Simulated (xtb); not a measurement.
# [OsNCl4]− (SMILES [N]#[Os-]([Cl])([Cl])([Cl])[Cl]): GFN-FF

What is the energy change on altering one bond length of [OsNCl4]− at GFN-FF? 

The calculation is run with xtb 6.7.1.

## (1) The system as given

[OsNCl4]− has 6 atoms, charge -1, and is taken as a singlet. SMILES: `[N]#[Os-]([Cl])([Cl])([Cl])[Cl]`. The shape comes from GFN2-xTB, which is rough for such elements, and wasn't checked as a minimum.

Bond lengths: Os1–N2 1.666 Å, Os1–Cl3 2.276 Å, Os1–Cl4 2.277 Å, Os1–Cl5 2.277 Å, Os1–Cl6 2.276 Å. Angles: N2–Os1–Cl3 104.3°, N2–Os1–Cl4 104.3°, N2–Os1–Cl5 104.3°, N2–Os1–Cl6 104.3°, Cl3–Os1–Cl4 86.5°, Cl3–Os1–Cl5 151.4°, Cl3–Os1–Cl6 86.4°, Cl4–Os1–Cl5 86.6°, Cl4–Os1–Cl6 151.4°, Cl5–Os1–Cl6 86.5°.

## (2) Energy and gradient at GFN-FF

in.coord

```
$coord angs
    -0.0003500     0.0002400     0.0969800  Os
     0.0012400    -0.0061400     1.7627900  N
     2.2050500     0.0119900    -0.4659100  Cl
    -0.0106800     2.2080300    -0.4580100  Cl
    -2.2072500    -0.0105400    -0.4631800  Cl
     0.0120000    -2.2035700    -0.4726600  Cl
$end
```

Command:

```
$ xtb --grad --gff -c -1 -P 1 -- in.coord | tee in.out
```

The log of the run:

```text
* xtb version 6.7.1
[...]
         ::                     SUMMARY                     ::
         :::::::::::::::::::::::::::::::::::::::::::::::::::::
         :: total energy              -1.479300028563 Eh    ::
         :: gradient norm              0.082460752297 Eh/a0 ::
         ::.................................................::
         :: bond energy               -0.282204009425 Eh    ::
         :: angle energy               0.070134140187 Eh    ::
         :: torsion energy             0.000000000000 Eh    ::
         :: repulsion energy           0.027454780191 Eh    ::
         :: electrostat energy        -1.288355966281 Eh    ::
         :: dispersion energy         -0.006328973235 Eh    ::
         :: HB energy                  0.000000000000 Eh    ::
         :: XB energy                  0.000000000000 Eh    ::
         :: bonded atm energy          0.000000000000 Eh    ::
         :: external energy            0.000000000000 Eh    ::
         :: add. restraining           0.000000000000 Eh    ::
         :: total charge              -1.000000000000 e     ::
[...]
molecular dipole:
                 x           y           z       tot (Debye)
 q only:       -0.000       0.002      -0.620       1.576
           -------------------------------------------------
          | TOTAL ENERGY               -1.479300028563 Eh   |
          | GRADIENT NORM               0.082460752297 Eh/α |
           -------------------------------------------------
########################################################################
[WARNING] Runtime exception occurred
-1- gfnff_setup: Could not read topology file.
########################################################################
[...]
```

Standard error:

```text
normal termination of xtb
```

It took 0.067 s on 1 thread of AMD EPYC, shared host.

## (3) The distorted shape, same level

coord

```
$coord
      0.002267671350     -0.625408640397      0.340592898346  os
      0.005272335888     -0.637465093072      3.488517574009  n
      4.169869666599     -0.603204358433     -0.723115039945  cl
     -0.020182275011      4.172571974957     -0.865513462340  cl
     -4.168168913087     -0.645779888021     -0.717956087625  cl
      0.025605788989     -4.790005971109     -0.735870691286  cl
$end
```

Command:

```
$ xtb coord --gff --grad -c -1 | tee xtb.out
```

The log of the run:

```text
* xtb version 6.7.1
[...]
         ::                     SUMMARY                     ::
         :::::::::::::::::::::::::::::::::::::::::::::::::::::
         :: total energy              -1.480635765116 Eh    ::
         :: gradient norm              0.087054043289 Eh/a0 ::
         ::.................................................::
         :: bond energy               -0.270789514247 Eh    ::
         :: angle energy               0.060784126087 Eh    ::
         :: torsion energy             0.000000000000 Eh    ::
         :: repulsion energy           0.023735704193 Eh    ::
         :: electrostat energy        -1.288175430586 Eh    ::
         :: dispersion energy         -0.006190650563 Eh    ::
         :: HB energy                  0.000000000000 Eh    ::
         :: XB energy                  0.000000000000 Eh    ::
         :: bonded atm energy          0.000000000000 Eh    ::
         :: external energy            0.000000000000 Eh    ::
         :: add. restraining           0.000000000000 Eh    ::
         :: total charge              -1.000000000000 e     ::
[...]
molecular dipole:
                 x           y           z       tot (Debye)
 q only:       -0.003       0.486      -0.746       2.263
           -------------------------------------------------
          | TOTAL ENERGY               -1.480635765116 Eh   |
          | GRADIENT NORM               0.087054043289 Eh/α |
           -------------------------------------------------
########################################################################
[WARNING] Runtime exception occurred
-1- gfnff_setup: Could not read topology file.
########################################################################
[...]
```

Standard error:

```text
normal termination of xtb
```

Run time: 0.055 s. Hardware: 1 thread of AMD EPYC, shared host.

## (4) What came out

Level: GFN-FF.

```
                                                           quantity          value
                        first shape: steric energy (arbitrary zero)    -1.47930 Eh
                                     first shape: dispersion energy  -16.62 kJ/mol
                              first shape: largest force on an atom     3.244 eV/Å
                    distorted shape: steric energy (arbitrary zero)    -1.48064 Eh
                                 distorted shape: dispersion energy  -16.25 kJ/mol
                          distorted shape: largest force on an atom     3.192 eV/Å
energy change with the Os1–Cl4 bond stretched from 2.277 to 2.618 Å      -0.036 eV
```

What this shows: With the Os1–Cl4 bond stretched from 2.277 to 2.618 Å the energy falls by 0.04 eV (0.8 kcal/mol). The first shape isn't relaxed at this level, so the change isn't measured from a minimum. The largest force (first shape) is 3.24 eV/Å: the shape isn't a stationary point for this species at this level.
